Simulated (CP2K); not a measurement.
**C2H5FNSi (SMILES C=C[Si](N)F): GFN2-xTB**

What is the energy change on altering one bond length of C2H5FNSi at GFN2-xTB? 

The calculation is run with CP2K 2026.2.

3 further runs of the same task are left out: 1 that didn't finish, 2 set aside as unsound or not needed.

### 1 The system as given

C2H5FNSi has 10 atoms, charge 0, and is taken as a doublet. As SMILES, `C=C[Si](N)F`. Geometry: relaxed at PBE0-D4/def2-TZVP. This is one conformer, not always the lowest.

Bond lengths: C1–C2 1.333 Å, C2–Si3 1.847 Å, Si3–N4 1.701 Å, Si3–F5 1.613 Å, C1–H6 1.086 Å, C1–H7 1.086 Å, C2–H8 1.088 Å, N4–H9 1.005 Å, N4–H10 1.009 Å. Some angles: C1–C2–Si3 123.0°, C2–Si3–N4 109.0°, C2–Si3–F5 107.0°, N4–Si3–F5 114.5°, C1–C2–H8 118.8°, Si3–C2–H8 118.1°, C2–C1–H6 122.1°, C2–C1–H7 121.6°, Si3–N4–H9 122.4°, Si3–N4–H10 121.7°.

### 2 A single-point energy at GFN2-xTB

Input file mol.inp:

```
&GLOBAL
   PROJECT mol
   RUN_TYPE ENERGY
   PRINT_LEVEL MEDIUM
&END GLOBAL

&FORCE_EVAL
   METHOD Quickstep
   &DFT
      MULTIPLICITY 2
      UNRESTRICTED_KOHN_SHAM T
      &QS
         METHOD XTB
         EPS_DEFAULT 1.0E-10
         &XTB
            GFN_TYPE TBLITE
            &TBLITE
               METHOD GFN2
            &END TBLITE
            CHECK_ATOMIC_CHARGES F
         &END XTB
      &END QS
      &POISSON
         PERIODIC NONE
         POISSON_SOLVER ANALYTIC
      &END POISSON
      &SCF
         SCF_GUESS ATOMIC
         EPS_SCF 1.0E-07
         MAX_SCF 150
         ADDED_MOS 8
         &DIAGONALIZATION
            ALGORITHM STANDARD
         &END DIAGONALIZATION
         &MIXING
            METHOD DIRECT_P_MIXING
            ALPHA 0.4
         &END MIXING
         &SMEAR ON
            METHOD FERMI_DIRAC
            ELECTRONIC_TEMPERATURE [K] 300
            FIXED_MAGNETIC_MOMENT 1.0
         &END SMEAR
      &END SCF
      &PRINT
         &MOMENTS
            PERIODIC F
            REFERENCE COM
            MAX_MOMENT 1
         &END MOMENTS
         &MO ON
            ENERGIES T
            OCCUPATION_NUMBERS T
            NDIGITS 6
            &EACH
               QS_SCF 0
            &END EACH
            ADD_LAST NUMERIC
         &END MO
         &HIRSHFELD OFF
         &END HIRSHFELD
      &END PRINT
   &END DFT
   &SUBSYS
      &CELL
         ABC 13.5 14.3 13.4
         PERIODIC NONE
      &END CELL
      &COORD
         C     -0.738300     1.181200    -0.941900
         C     -0.674200    -0.150400    -0.917000
         Si     0.666000    -1.076600    -0.046200
         N      1.160300    -0.187000     1.316700
         F      0.086700    -2.544300     0.286300
         H     -1.512500     1.711600    -1.489100
         H     -0.013900     1.795400    -0.414600
         H     -1.408300    -0.721500    -1.482200
         H      2.016600    -0.382500     1.806100
         H      0.500900     0.322900     1.884900
      &END COORD
      &TOPOLOGY
         &CENTER_COORDINATES
         &END CENTER_COORDINATES
      &END TOPOLOGY
   &END SUBSYS
&END FORCE_EVAL
```

Run with:

```console
$ OMP_NUM_THREADS=1 cp2k.psmp mol.inp > mol.out
```

Log:

```text
CP2K| version string:                                       CP2K version 2026.2
[...]
 GLOBAL| Method name                                                        CP2K
[...]
 GLOBAL| Run type                                                         ENERGY
[...]
                             - Atoms:                                         10
[...]
                             - Spherical basis functions:                     30
[...]
 Number of electrons:                                                         15
[...]
  *** SCF run converged in    25 steps ***
[...]
  Fermi energy:                                                -0.28544239544790
[...]
 TB_DIPOLE| Moment [Debye]          1.37343322       1.20249019       0.22296199
 TB_DIPOLE| Derivative [a.u.]       0.00000000       0.00000000       0.00000000
[...]
 ENERGY| Total FORCE_EVAL ( QS ) energy [hartree]            -16.182692028631280
[...]
```

It took 0.26 s on 1 thread of Arm Neoverse V2, shared host.

### 3 The distorted shape, same level

Input file gas.inp:

```
&GLOBAL
  PROJECT gas
  RUN_TYPE ENERGY
  PRINT_LEVEL MEDIUM
&END GLOBAL
&FORCE_EVAL
  METHOD QS
  &DFT
    MULTIPLICITY 2
    UKS T
    &QS
      METHOD XTB
      EPS_DEFAULT 1.0E-10
      &XTB
        GFN_TYPE TBLITE
        &TBLITE
          METHOD GFN2
        &END TBLITE
        CHECK_ATOMIC_CHARGES F
      &END XTB
    &END QS
    ! no periodic images
    &POISSON
      PERIODIC NONE
      POISSON_SOLVER ANALYTIC
    &END POISSON
    &SCF
      SCF_GUESS ATOMIC
      EPS_SCF 1.0E-07
      MAX_SCF 150
      ADDED_MOS 8
      &DIAGONALIZATION
        ALGORITHM STANDARD
      &END DIAGONALIZATION
      &MIXING
        METHOD DIRECT_P_MIXING
        ALPHA 0.4
      &END MIXING
      &SMEAR ON
        METHOD FERMI_DIRAC
        ELECTRONIC_TEMPERATURE [K] 300
        FIXED_MAGNETIC_MOMENT 1.0
      &END SMEAR
    &END SCF
    &PRINT
      &MOMENTS
        PERIODIC F
        REFERENCE COM
        MAX_MOMENT 1
      &END MOMENTS
      &MO ON
        ENERGIES T
        OCCUPATION_NUMBERS T
        NDIGITS 6
        &EACH
          QS_SCF 0
        &END EACH
        ADD_LAST NUMERIC
      &END MO
      &HIRSHFELD OFF
      &END HIRSHFELD
    &END PRINT
  &END DFT
  ! atoms, cell and kinds
  &SUBSYS
    &CELL
      ABC 13.9 14.6 13.6
      PERIODIC NONE
    &END CELL
    &COORD
      C     -1.140357     1.459058    -1.203138
      C     -1.076257     0.127458    -1.178238
      Si     0.666000    -1.076600    -0.046200
      N      1.160300    -0.187000     1.316700
      F      0.086700    -2.544300     0.286300
      H     -1.914557     1.989458    -1.750338
      H     -0.415957     2.073258    -0.675838
      H     -1.810357    -0.443642    -1.743438
      H      2.016600    -0.382500     1.806100
      H      0.500900     0.322900     1.884900
    &END COORD
    &TOPOLOGY
      &CENTER_COORDINATES
      &END CENTER_COORDINATES
    &END TOPOLOGY
  &END SUBSYS
&END FORCE_EVAL
```

Run with:

```console
$ OMP_NUM_THREADS=1 cp2k.psmp -i gas.inp > gas.out 2>&1
```

Log:

```text
CP2K| version string:                                       CP2K version 2026.2
[...]
 GLOBAL| Method name                                                        CP2K
[...]
 GLOBAL| Run type                                                         ENERGY
[...]
                             - Atoms:                                         10
[...]
                             - Spherical basis functions:                     30
[...]
 Number of electrons:                                                         15
[...]
  *** SCF run converged in    23 steps ***
[...]
  Fermi energy:                                                -0.27955094959537
[...]
 TB_DIPOLE| Moment [Debye]          1.54365414       1.00838514       0.30894154
 TB_DIPOLE| Derivative [a.u.]       0.00000000       0.00000000       0.00000000
[...]
 ENERGY| Total FORCE_EVAL ( QS ) energy [hartree]            -16.136916857862786
[...]
```

It took 0.26 s on 1 thread of Arm Neoverse V2, shared host.

### 4 What came out

At GFN2-xTB:

```
                                                          quantity          value
                                         first shape: total energy   -16.18269 Eh
            first shape: dipole moment (from atomic charges alone)         1.84 D
                   first shape: HOMO energy (highest over α and β)       -8.13 eV
                    first shape: LUMO energy (lowest over α and β)       -7.64 eV
                                    first shape: dispersion energy  -15.30 kJ/mol
                                     distorted shape: total energy   -16.13692 Eh
        distorted shape: dipole moment (from atomic charges alone)         1.87 D
               distorted shape: HOMO energy (highest over α and β)       -8.26 eV
                distorted shape: LUMO energy (lowest over α and β)       -7.82 eV
                                distorted shape: dispersion energy  -14.21 kJ/mol
energy change with the C2–Si3 bond stretched from 1.847 to 2.401 Å       1.246 eV
```

What this shows: With the C2–Si3 bond stretched from 1.847 to 2.401 Å the energy rises by 1.25 eV (29 kcal/mol). The first shape isn't relaxed at this level, so the change isn't measured from a minimum. The dipole (first shape) comes from point charges on the atoms alone, without atomic dipoles, so it is partial. The dipole (distorted shape) comes from point charges on the atoms alone, without atomic dipoles, so it is partial.
